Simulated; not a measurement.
# InWS3: from a guess to a relaxed structure, part 2 of 3

Aim: relax a trial structure of InWS3 and see where it ends.

DFT PBE, scalar-relativistic, plane waves, PAW. Earlier steps stand in the parts before.

## 4. Relaxation on the finer mesh

The end of the coarse run is made exact in the group found at a tolerance of 0.06 Å and reduced to its primitive cell. The moments had died out, so spin is switched off.

Contents of input.yaml:

```yaml
crystal:
  lattice:
    - [6.9066325103, 0.0, 0.0]
    - [-3.4533162551, 5.9813192085, 0.0]
    - [0.0, 0.0, 5.5997149829]
  atoms:
    - { symbol: In, position: [0.3333333333, 0.6666666667, 0.75] }
    - { symbol: In, position: [0.6666666667, 0.3333333333, 0.25] }
    - { symbol: W, position: [0.0, 0.0, 0.0] }
    - { symbol: W, position: [0.0, 0.0, 0.5] }
    - { symbol: S, position: [0.1655105069, 0.8344894931, 0.25] }
    - { symbol: S, position: [0.8344894931, 0.6689789862, 0.75] }
    - { symbol: S, position: [0.3310210138, 0.1655105069, 0.75] }
    - { symbol: S, position: [0.8344894931, 0.1655105069, 0.75] }
    - { symbol: S, position: [0.6689789862, 0.8344894931, 0.25] }
    - { symbol: S, position: [0.1655105069, 0.3310210138, 0.25] }
basis:
  ecutwfc: 420
kpoints:
  mp_grid: { grid: [6, 6, 8] }
hamiltonian:
  xc: pbe
scf:
  occupations: { method: gaussian, width: 0.1 }
output:
  forces: true
  stress: true
  eigenvalues: true
  write_density: true
  write_potential: true
  elf: true
  volumetric_format: npy
relax:
  adjacent_minimum: "off"
  f_tol: 0.01
  max_steps: 80
  cell: { stress_tol: 0.05 }
```

The run is started by

```sh
$ dft run input.yaml --threads 1 --pin off --max-ram 2560MiB --backend cpu --events-out ev --progress --plain --runs-dir out
```

The log of the run:

```text
Warning: RAYON_NUM_THREADS=1 ignored (pool sized by the plan → 1); use --threads N
Engine: dft, x86_64-unknown-linux-gnu
Pseudopotentials: kind: paw
Pseudopotential: In, paw, valence charge 13, recommended cutoff 420 eV (normal), In.paw
Pseudopotential: W, paw, valence charge 14, recommended cutoff 420 eV (normal), W.paw
Pseudopotential: S, paw, valence charge 6, recommended cutoff 420 eV (normal), S.paw
Functional definition: PBE
  parameter kappa = 0.804
  parameter beta = 0.06672455060314922
  exchange = pbe_x(kappa = kappa, mu = beta*pi^2/3)
  correlation = pbe_c(beta = beta)
Crystal: 10 atoms, lattice volume = 231.329 Å³
Basis set: ecut = 420 eV, 4507 PW (Γ), exchange–correlation on 96×96×80 points (8 copies of the dense FFT grid, shifted against one another)
Bands: 55, of which v1, the nominal top of the filled ones, is band 45 counted from 1 (44 counted from 0)
Symmetry: 24 space group operations
Space group: P63/mmc (ITA 194), of the structure as read, at distance tolerance 6.1e-5 Å
k-points: 35 of 288
Non-local potential: In, projectors of the file, l = 0: 2, l = 1: 2, l = 2: 2, l = 3: 2
Non-local potential: W, projectors of the file, l = 0: 3, l = 1: 2, l = 2: 2, l = 3: 1
Non-local potential: S, projectors of the file, l = 0: 2, l = 1: 2, l = 2: 2
PAW form: soft (Blöchl's): semilocal exchange-correlation on the pseudo side does not see the compensation charge
PAW one-centre angular grid: In, 590 points (default); XC on 64 Gauss nodes
PAW one-centre angular grid: W, 590 points (default); XC on 64 Gauss nodes
PAW one-centre angular grid: S, 110 points (default); XC on 64 Gauss nodes
Initial density: superposition of atomic densities (neutral atoms: chi_scale 0, normalization atom), corrected by the library's trained network
Initial wavefunctions: pseudopotential atomic-orbital guess
Functional: x = pbe(κ = 0.804, μ = 0.2195149727645171), c = pbe(β = 0.06672455060314922)
SCF iter   1: F=—  HF=-37381.120025 eV  |F-HF|=—  |Δ(HF+E_count)|=         —  Δρ=1.04e-2  dr2=9.92e-1  ethr=1.77e-3  ⟨swp⟩=6.1  Hψ=7285  notcnv=0
preconditioner: auto → Kerker (q_TF=auto, 2.331 Å⁻¹)  [metal: Δε(μ)=0.035 eV  Ē_g=9.806 eV  σ=0.100 eV  W_gap=0.20  n_scr=46 (ndim 8)  ℏωp=21.0 eV  f_vac=0.002  D(μ)=3.49/eV (n_scr^D=20)]
SCF iter   2: F=—  HF=-37381.026251 eV  |F-HF|=—  |Δ(HF+E_count)|=   9.38e-2  Δρ=5.37e-3  dr2=2.94e-1  ethr=1.10e-3  ⟨swp⟩=1.0  Hψ=2242  notcnv=0
SCF iter   3: F=—  HF=-37380.986375 eV  |F-HF|=—  |Δ(HF+E_count)|=   3.99e-2  Δρ=8.21e-4  dr2=5.52e-3  ethr=3.27e-4  ⟨swp⟩=2.0  Hψ=2623  notcnv=0  defer=1
SCF iter   4: F=—  HF=-37380.985645 eV  |F-HF|=—  |Δ(HF+E_count)|=   7.29e-4  Δρ=2.73e-4  dr2=5.20e-4  ethr=6.13e-6  ⟨swp⟩=2.0  Hψ=2571  notcnv=0  defer=1
SCF iter   5: F=—  HF=-37380.985579 eV  |F-HF|=—  |Δ(HF+E_count)|=   6.68e-5  Δρ=7.93e-5  dr2=2.89e-5  ethr=5.78e-7  ⟨swp⟩=2.0  Hψ=2503  notcnv=0  defer=1
SCF iter   6: F=—  HF=-37380.985561 eV  |F-HF|=—  |Δ(HF+E_count)|=   1.74e-5  Δρ=1.82e-5  dr2=7.72e-7  ethr=3.21e-8  ⟨swp⟩=2.5  Hψ=3207  notcnv=0  defer=70
SCF iter   7: F=-37380.985562 eV  HF=-37380.985562 eV  |F-HF|=9.83e-8  |Δ(HF+E_count)|=   9.80e-7  Δρ=6.03e-6  dr2=8.96e-8  ethr=1.11e-10  ⟨swp⟩=15.4  Hψ=15287  notcnv=0
SCF 1 converged in 7 iterations: F = -37380.985562 eV  dr2 = 8.96e-8
relax step   1: F+E_penalty+E_count = -37380.98556232 eV  Δ(F+E_penalty+E_count) = +0.000e0 eV  max|allowed force component| = 2.405e-2 eV/Å  Δτ_max = 0.0000 Å  P = +0.022 GPa  Ω = 231.329 Å³  (7 SCF iters, dr2 threshold 1.00e-7 eV, accepted)
Crystal: 10 atoms, lattice volume = 231.056 Å³
Basis set: ecut = 420 eV, 4513 PW (Γ), exchange–correlation on 96×96×80 points (8 copies of the dense FFT grid, shifted against one another)
Initial density: handed on by an earlier stage of this run
Initial wavefunctions: those handed on with the density
iter 1 solved again at ethr=7.33e-8 eV; its pass at ethr=3.10e-3 eV (dr2=6.60e-5 eV) is discarded
SCF iter   1: F=—  HF=-37380.985917 eV  |F-HF|=—  |Δ(HF+E_count)|=         —  Δρ=2.18e-4  dr2=8.63e-5  ethr=7.33e-8  ⟨swp⟩=3.0  Hψ=10133  notcnv=0
preconditioner: auto → Kerker (q_TF=auto, 2.332 Å⁻¹)  [metal: Δε(μ)=0.011 eV  Ē_g=9.688 eV  σ=0.100 eV  W_gap=0.06  n_scr=46 (ndim 8)  ℏωp=21.0 eV  f_vac=0.001  D(μ)=3.79/eV (n_scr^D=20)]
SCF iter   2: F=—  HF=-37380.986027 eV  |F-HF|=—  |Δ(HF+E_count)|=   1.10e-4  Δρ=1.24e-4  dr2=2.98e-5  ethr=7.33e-8  ⟨swp⟩=1.0  Hψ=1925  notcnv=0
SCF iter   3: F=—  HF=-37380.985880 eV  |F-HF|=—  |Δ(HF+E_count)|=   1.47e-4  Δρ=1.53e-5  dr2=9.71e-7  ethr=3.31e-8  ⟨swp⟩=2.5  Hψ=2884  notcnv=0
SCF iter   4: F=—  HF=-37380.985880 eV  |F-HF|=—  |Δ(HF+E_count)|=   6.09e-8  Δρ=4.78e-6  dr2=9.58e-8  ethr=1.08e-9  ⟨swp⟩=2.1  Hψ=2638  notcnv=0
iter 5 did not close the SCF: its close was put off for the readings that it lacked (scf_convergence_deferred on its scf_iter line)
SCF iter   5: F=-37380.985880 eV  HF=-37380.985880 eV  |F-HF|=1.26e-9  |Δ(HF+E_count)|=   1.46e-8  Δρ=1.29e-6  dr2=4.97e-9  ethr=1.06e-10  ⟨swp⟩=2.0  Hψ=2609  notcnv=0
SCF iter   6: F=-37380.985880 eV  HF=-37380.985880 eV  |F-HF|=6.55e-11  |Δ(HF+E_count)|=  8.66e-10  Δρ=4.01e-7  dr2=4.50e-10  ethr=5.52e-12  ⟨swp⟩=5.9  Hψ=11542  notcnv=0
SCF 2 converged in 6 iterations: F = -37380.985880 eV  dr2 = 4.50e-10
relax step   2: F+E_penalty+E_count = -37380.98588005 eV  Δ(F+E_penalty+E_count) = -3.177e-4 eV  max|allowed force component| = 1.193e-2 eV/Å  Δτ_max = 0.0026 Å  P = -0.008 GPa  Ω = 231.056 Å³  energy of the carried Pulay correction = +4.037e-5 eV  (6 SCF iters, dr2 threshold 4.73e-8 eV, accepted)
Crystal: 10 atoms, lattice volume = 231.161 Å³
iter 1 solved again at ethr=7.88e-9 eV; its pass at ethr=3.10e-3 eV (dr2=7.09e-6 eV) is discarded
SCF iter   1: F=—  HF=-37380.985827 eV  |F-HF|=—  |Δ(HF+E_count)|=         —  Δρ=7.00e-5  dr2=9.36e-6  ethr=7.88e-9  ⟨swp⟩=3.0  Hψ=10071  notcnv=0
preconditioner: auto → Kerker (q_TF=auto, 2.331 Å⁻¹)  [metal: Δε(μ)=0.013 eV  Ē_g=9.686 eV  σ=0.100 eV  W_gap=0.07  n_scr=46 (ndim 8)  ℏωp=21.0 eV  f_vac=0.001  D(μ)=3.83/eV (n_scr^D=20)]
SCF iter   2: F=—  HF=-37380.985941 eV  |F-HF|=—  |Δ(HF+E_count)|=   1.14e-4  Δρ=4.01e-5  dr2=3.31e-6  ethr=7.88e-9  ⟨swp⟩=1.0  Hψ=1925  notcnv=0
SCF iter   3: F=—  HF=-37380.985941 eV  |F-HF|=—  |Δ(HF+E_count)|=   5.09e-7  Δρ=5.07e-6  dr2=1.02e-7  ethr=3.68e-9  ⟨swp⟩=2.5  Hψ=2868  notcnv=0
SCF iter   4: F=—  HF=-37380.985941 eV  |F-HF|=—  |Δ(HF+E_count)|=   2.16e-9  Δρ=1.46e-6  dr2=1.06e-8  ethr=1.14e-10  ⟨swp⟩=2.2  Hψ=2570  notcnv=0
iter 5 did not close the SCF: its close was put off for the readings that it lacked (scf_convergence_deferred on its scf_iter line)
SCF iter   5: F=-37380.985941 eV  HF=-37380.985941 eV  |F-HF|=2.91e-11  |Δ(HF+E_count)|=  3.64e-10  Δρ=4.09e-7  dr2=5.66e-10  ethr=1.18e-11  ⟨swp⟩=2.0  Hψ=2618  notcnv=0
SCF iter   6: F=-37380.985941 eV  HF=-37380.985941 eV  |F-HF|=1.46e-11  |Δ(HF+E_count)|=  1.67e-10  Δρ=1.11e-7  dr2=3.03e-11  ethr=1.00e-12  ⟨swp⟩=5.1  Hψ=10841  notcnv=0
SCF 3 converged in 6 iterations: F = -37380.985941 eV  dr2 = 3.03e-11
relax step   3: F+E_penalty+E_count = -37380.98594076 eV  Δ(F+E_penalty+E_count) = -6.070e-5 eV  max|allowed force component| = 9.420e-5 eV/Å  Δτ_max = 0.0009 Å  P = +0.002 GPa  Ω = 231.161 Å³  energy of the carried Pulay correction = +2.483e-5 eV  (6 SCF iters, accepted)
Initial wavefunctions: pseudopotential atomic-orbital guess (no wavefunctions were taken with the density)
iter 1 solved again at ethr=3.13e-7 eV; its pass at ethr=3.10e-3 eV (dr2=2.82e-4 eV) is discarded
SCF iter   1: F=—  HF=-37380.985953 eV  |F-HF|=—  |Δ(HF+E_count)|=         —  Δρ=2.47e-6  dr2=4.94e-9  ethr=3.13e-7  ⟨swp⟩=3.1  Hψ=11961  notcnv=0
eigensolver tolerance schedule: the retry pair's looser diagonalisation over-reported the residual by 57038.44 of it (diagonalisation noise at an unbounded share of the residual, at the tolerance the schedule requests for it); recorded, not acted on — ethr = c·dr2/N_el stays at c = 1.0e-1
preconditioner: auto → Kerker (q_TF=auto, 2.331 Å⁻¹)  [metal: Δε(μ)=0.013 eV  Ē_g=9.687 eV  σ=0.100 eV  W_gap=0.07  n_scr=46 (ndim 8)  ℏωp=21.0 eV  f_vac=0.001  D(μ)=3.83/eV (n_scr^D=20)]
SCF iter   2: F=—  HF=-37380.985920 eV  |F-HF|=—  |Δ(HF+E_count)|=   3.28e-5  Δρ=1.16e-6  dr2=9.49e-10  ethr=5.49e-12  ⟨swp⟩=4.0  Hψ=5466  notcnv=0
SCF iter   3: F=—  HF=-37380.985920 eV  |F-HF|=—  |Δ(HF+E_count)|=  2.11e-10  Δρ=7.13e-7  dr2=3.54e-10  ethr=1.05e-12  ⟨swp⟩=1.0  Hψ=1925  notcnv=0
iter 4 did not close the SCF: its close was put off for the readings that it lacked (scf_convergence_deferred on its scf_iter line)
SCF iter   4: F=-37380.985920 eV  HF=-37380.985920 eV  |F-HF|=7.28e-12  |Δ(HF+E_count)|=  1.53e-10  Δρ=4.49e-8  dr2=9.58e-12  ethr=1.00e-12  ⟨swp⟩=2.0  Hψ=3166  notcnv=0
iter 5 did not close the SCF: its close was put off for the readings that it lacked (scf_convergence_deferred on its scf_iter line)
SCF iter   5: F=-37380.985920 eV  HF=-37380.985920 eV  |F-HF|=7.28e-12  |Δ(HF+E_count)|=  7.28e-12  Δρ=2.00e-8  dr2=2.98e-12  ethr=1.00e-12  ⟨swp⟩=1.0  Hψ=1925  notcnv=0
iter 6 did not close the SCF: its close was put off for the readings that it lacked (scf_convergence_deferred on its scf_iter line)
SCF iter   6: F=-37380.985920 eV  HF=-37380.985920 eV  |F-HF|=1.46e-11  |Δ(HF+E_count)|=  2.18e-11  Δρ=7.81e-9  dr2=4.30e-13  ethr=1.00e-12  ⟨swp⟩=1.0  Hψ=1925  notcnv=0
iter 7 did not close the SCF: its close was put off for the readings that it lacked (scf_convergence_deferred on its scf_iter line)
SCF iter   7: F=-37380.985920 eV  HF=-37380.985920 eV  |F-HF|=0.00e0  |Δ(HF+E_count)|=  2.18e-11  Δρ=2.34e-9  dr2=1.54e-14  ethr=1.00e-12  ⟨swp⟩=1.0  Hψ=1925  notcnv=0
SCF iter   8: F=-37380.985920 eV  HF=-37380.985920 eV  |F-HF|=0.00e0  |Δ(HF+E_count)|=    0.00e0  Δρ=4.31e-10  dr2=3.02e-16  ethr=1.00e-12  ⟨swp⟩=3.0  Hψ=5863  notcnv=0
SCF 4 converged in 8 iterations: F = -37380.985920 eV  dr2 = 3.02e-16
relax step   4: F+E_penalty+E_count = -37380.98592040 eV  Δ(F+E_penalty+E_count) = +2.036e-5 eV  max|allowed force component| = 9.688e-5 eV/Å  Δτ_max = 0.0000 Å  P = +0.002 GPa  Ω = 231.161 Å³  stress off target by 2.98e-3 GPa  SCF on the basis re-selected at this cell (its energy is not comparable with the rows above)  (8 SCF iters)
basis re-selected at this cell: Δ(F+E_penalty+E_count) = +2.036e-5 eV, ΔP = -0.000 GPa vs the last step (what re-selecting the basis moved, of the pressure what is left beyond the Pulay correction that the steps carried, after the strain that the cell walked since its last selection, with what the two solves' SCF thresholds leave and, on support functions, any second-order correction that the steps lacked; it is no measure of the basis error at this ecutwfc). This SCF's stress stands 2.98e-3 GPa from its target on what of the cell is left free (relax.cell.stress_tol is 5.00e-2 GPa) and its largest allowed force component is 9.69e-5 eV/Å (relax.f_tol is 1.00e-2 eV/Å): within both
SCF converged after 8 iterations
Free energy (F): -37380.985920 eV
Harris-Foulkes:  -37380.985920 eV  (|F-HF|=0.00e0)
Internal energy: -37380.966766 eV  (E = F + TS)
E sigma→0 (E₀):  -37380.976343 eV
Entropy (-TS):   -0.019155 eV (-1.915 meV/atom)
Fermi energy:    8.156122 eV
--- Per-component energies (eV) ---
  E_band       = -628.643350
  E_kinetic    = 2010.982437
  E_local      = -6379.641344  (includes V_loc(G=0)·N_el)
  E_nonlocal   = 902.882065
  E_hartree    = 2450.319967
  E_xc         = -1545.139225
  E_vxc        = -1196.593578  (∫ρ·V_xc dr)
  E_paw        = -29024.278922  (= ΣΔE_a)
  E_vpaw       = -866.912801  (= ΣTr[D̂ρ^β])
  E_aug_tail   = -0.000065  (compensation charges beyond the density's cutoff)
  E_ewald      = -5796.091679
  E_smearing   = -0.019155  (= −TS)
  E_closure    = 0.000000  (closes the sum)
  Σ components = -37380.985920   (vs F -37380.985920, Δ=0.00e0)
--- Forces (eV/Å), atoms counted from 1 ---
  atom   1  In    -0.00000000    -0.00000000     0.00000000
  atom   2  In     0.00000000     0.00000000    -0.00000000
  atom   3  W      0.00000000    -0.00000000     0.00000000
  atom   4  W     -0.00000000    -0.00000000     0.00000000
  atom   5  S      0.00008390    -0.00004844    -0.00000000
  atom   6  S     -0.00000000    -0.00009688     0.00000000
  atom   7  S      0.00008390     0.00004844    -0.00000000
  atom   8  S     -0.00008390     0.00004844     0.00000000
  atom   9  S     -0.00008390    -0.00004844     0.00000000
  atom  10  S      0.00000000     0.00009688    -0.00000000
  max |Σ_I F_I| component: 3.70e-17 eV/Å
--- Stress (GPa, compression-positive) ---
        0.002983       0.000000       0.000000
        0.000000       0.002983       0.000000
        0.000000       0.000000      -0.000531
  P = ⅓ Tr σ = 0.0018 GPa (0.018 kbar)
--- Band table (eV; the first three rows and the last of 35) ---
  k-point 0: bands = ["-67.2037", "-67.1574", "-31.7470", "-31.4597", "-31.4597", "-31.3647", "-31.3647", "-30.9897", "-6.2342", "-6.2107", "-6.2075", "-6.2075", "-6.2049", "-6.2049", "-6.2001", "-6.2001", "-6.1924", "-6.1924", "-6.0867", "-4.5591", "-4.5591", "-4.2916", "-4.2916", "-4.1801", "1.0454", "2.0961", "2.4144", "2.4144", "3.2681", "4.0720", "4.0720", "4.7041", "4.7041", "4.7718", "4.8772", "4.8772", "4.9133", "4.9133", "5.3322", "5.7610", "6.3515", "6.6941", "6.6941", "6.7002", "7.6872", "7.8798", "7.8798", "8.4246", "8.4246", "9.3259", "10.8888", "10.8888", "11.8472", "12.4292", "12.4292"]
  k-point 1: bands = ["-67.2020", "-67.1592", "-31.7195", "-31.4561", "-31.4561", "-31.3684", "-31.3684", "-31.0200", "-6.2326", "-6.2128", "-6.2128", "-6.2105", "-6.2036", "-6.2036", "-6.1998", "-6.1998", "-6.1908", "-6.1908", "-6.0261", "-4.5438", "-4.5438", "-4.2965", "-4.2965", "-4.2731", "1.1561", "2.1461", "2.4761", "2.4761", "3.3924", "3.9118", "3.9118", "4.3169", "4.3169", "4.7609", "4.8916", "4.8916", "5.1334", "5.3488", "5.3488", "5.3491", "6.3921", "6.7597", "6.7597", "7.1956", "7.6216", "7.9128", "7.9128", "8.4313", "8.4313", "9.4635", "10.8602", "10.8602", "11.4900", "12.3554", "12.4590"]
  k-point 2: bands = ["-67.1970", "-67.1642", "-31.6408", "-31.4459", "-31.4459", "-31.3788", "-31.3788", "-31.1056", "-6.2284", "-6.2182", "-6.2182", "-6.2112", "-6.2102", "-6.2102", "-6.1948", "-6.1948", "-6.1891", "-6.1891", "-5.8501", "-4.5237", "-4.5025", "-4.5025", "-4.3128", "-4.3128", "1.4738", "2.3003", "2.6492", "2.6492", "3.5926", "3.6115", "3.6115", "3.9867", "3.9867", "4.3457", "4.6793", "4.6793", "4.8108", "5.2405", "5.9352", "5.9352", "6.5111", "6.9798", "6.9798", "7.4438", "7.7952", "7.9927", "7.9927", "8.3521", "8.3521", "9.4109", "10.9267", "10.9267", "11.0238", "12.0420", "12.5409"]
  k-point 34: bands = ["-67.1806", "-67.1806", "-31.4125", "-31.4125", "-31.4125", "-31.4125", "-31.3780", "-31.3780", "-6.2179", "-6.2179", "-6.2160", "-6.2160", "-6.2051", "-6.2051", "-6.1925", "-6.1925", "-6.1908", "-6.1908", "-4.9890", "-4.9890", "-4.6988", "-4.6988", "-4.4174", "-4.4174", "2.2238", "2.2238", "3.1223", "3.1223", "3.4269", "3.4269", "3.4749", "3.4749", "4.1354", "4.1354", "4.2555", "4.2555", "5.8263", "5.8263", "5.9727", "5.9727", "6.4405", "6.4405", "6.4415", "6.4415", "8.7195", "8.7195", "8.7929", "8.7929", "8.8726", "8.8726", "10.2979", "10.2979", "11.0729", "11.0729", "11.3435"]
--- Relaxed structure (3 steps of the walk, 3 accepted, 1 SCFs on fresh bases) ---
  F+E_penalty+E_count = -37380.98592040 eV   max|allowed force component| = 9.688e-5 eV/Å   (the final SCF, on the basis selected at the relaxed cell)
  cell:  # Å, volume = 231.1611 Å³
    - [6.909838089159471, -2.888084872214052e-11, 6.360455604089865e-31]
    - [-3.4549190445547238, 5.984095321263865, -1.3136081631178203e-19]
    - [1.6726495336952246e-33, -1.2298008275808404e-19, 5.590469747667666]
  atoms:
    - { symbol: In, position: [0.33333333333333326, 0.6666666666666666, 0.7499999999999999] }
    - { symbol: In, position: [0.6666666666666667, 0.3333333333333332, 0.24999999999999994] }
    - { symbol: W, position: [9.647392911669144e-21, -1.0875883409820885e-20, 2.588458350612842e-36] }
    - { symbol: W, position: [9.647392911669144e-21, -1.087588340982088e-20, 0.4999999999999999] }
    - { symbol: S, position: [0.16564791664187611, 0.8343520833581238, 0.24999999999999994] }
    - { symbol: S, position: [0.8343520833581239, 0.6687041667162476, 0.7499999999999999] }
    - { symbol: S, position: [0.3312958332837521, 0.16564791664187606, 0.7499999999999999] }
    - { symbol: S, position: [0.834352083358124, 0.16564791664187603, 0.7499999999999999] }
    - { symbol: S, position: [0.6687041667162477, 0.8343520833581236, 0.24999999999999994] }
    - { symbol: S, position: [0.1656479166418761, 0.33129583328375206, 0.24999999999999994] }
```

Run time: 4.3 min. Hardware: 1 thread of Intel Xeon at 2.50GHz (Skylake/Cascade Lake), shared host; peak memory 0.71 GiB.

Relaxation path:

| step | E - E(step 1) (eV/cell) | largest force component (eV/Å) | pressure (GPa) | volume (Å³) |
| --- | --- | --- | --- | --- |
| 1 | 0.0000 | 0.0241 | 0.02 | 231.33 |
| 2 | -0.0003 | 0.0119 | -0.01 | 231.06 |
| 3 | -0.0004 | 0.0001 | 0.00 | 231.16 |
| 4 | -0.0004 | 0.0001 | 0.00 | 231.16 |

Step 1 is the start. Step 4 repeats the geometry before it on a plane-wave basis chosen anew for that cell, so its energy need not be comparable with the rows above.

|  | before | after | change |
| --- | --- | --- | --- |
| a (Å) | 6.907 | 6.910 | 0.0 % |
| b (Å) | 6.907 | 6.910 | 0.0 % |
| c (Å) | 5.600 | 5.590 | -0.2 % |
| volume (Å³/atom) | 23.13 | 23.12 | -0.1 % |
| shortest distance (Å) | 2.425 | 2.426 | 0.0 % |
| space group (0.01 Å) | P6_3/mmc | P6_3/mmc | same |

Forces and stress were held to the start's 24 operations: a distortion of lower symmetry was not tested.

Density in a lattice plane of the grid's cell (edges 6.91 and 6.91 Å, at 0.250 of the third edge), which holds In and S.

Ten even steps from '0' (0.04 e/Å³) to '9' (11.50 e/Å³):
```
000000000000000000000000
000000000000000000000000
000000000000000000000000
000000000000000000000000
000000000000000000000000
000000000000000000000000
000000000000000000000000
000000000000000000000000
000000000000000000000000
000000000000000000000000
000000000000000011100000
000000000000000245310000
000000000000002698310000
000000000000014885100000
000000000000013431000000
000000000000001000000000
000000000000000000000000
000000000000000000000000
000000000000000000000000
000000000000000000000000
```
Columns run along the first of these edges and rows up along the second, over one cell in 24 and 20 even steps from the bottom left corner. Atoms in the plane (fractional): In at (0.67, 0.33), S at (0.17, 0.83), S at (0.67, 0.83), S at (0.17, 0.33).

ELF in the same plane.

Ten even steps from '0' (0.00) to '9' (0.90):
```
446888999830148998887543
468744899720489963687533
687202899412799400587433
785117996115998204885225
898789972027999788862126
899998620027999998520126
899863100014799874100025
454200010001355311011112
110124665210111112222111
012689998620011223332211
148999999731122332233221
489976899731223200133211
899401798511232000133213
896104886212331000232115
886568862012331013321026
788887520012333333210026
677654100012233221100124
444432221111222111111223
443334555311111135554333
444578888631013688887544
```
Columns run along the first of these edges and rows up along the second, over one cell in 24 and 20 even steps from the bottom left corner. Atoms in the plane (fractional): In at (0.67, 0.33), S at (0.17, 0.83), S at (0.67, 0.83), S at (0.17, 0.33).

Both are smooth fields of the valence electrons: close to the nuclei they are not physical.

The highest ELF values outside the cores: 0.90 beside S, off the lines to its neighbours, 0.9 Å from S.

(Part 2 of 3 ends here.)
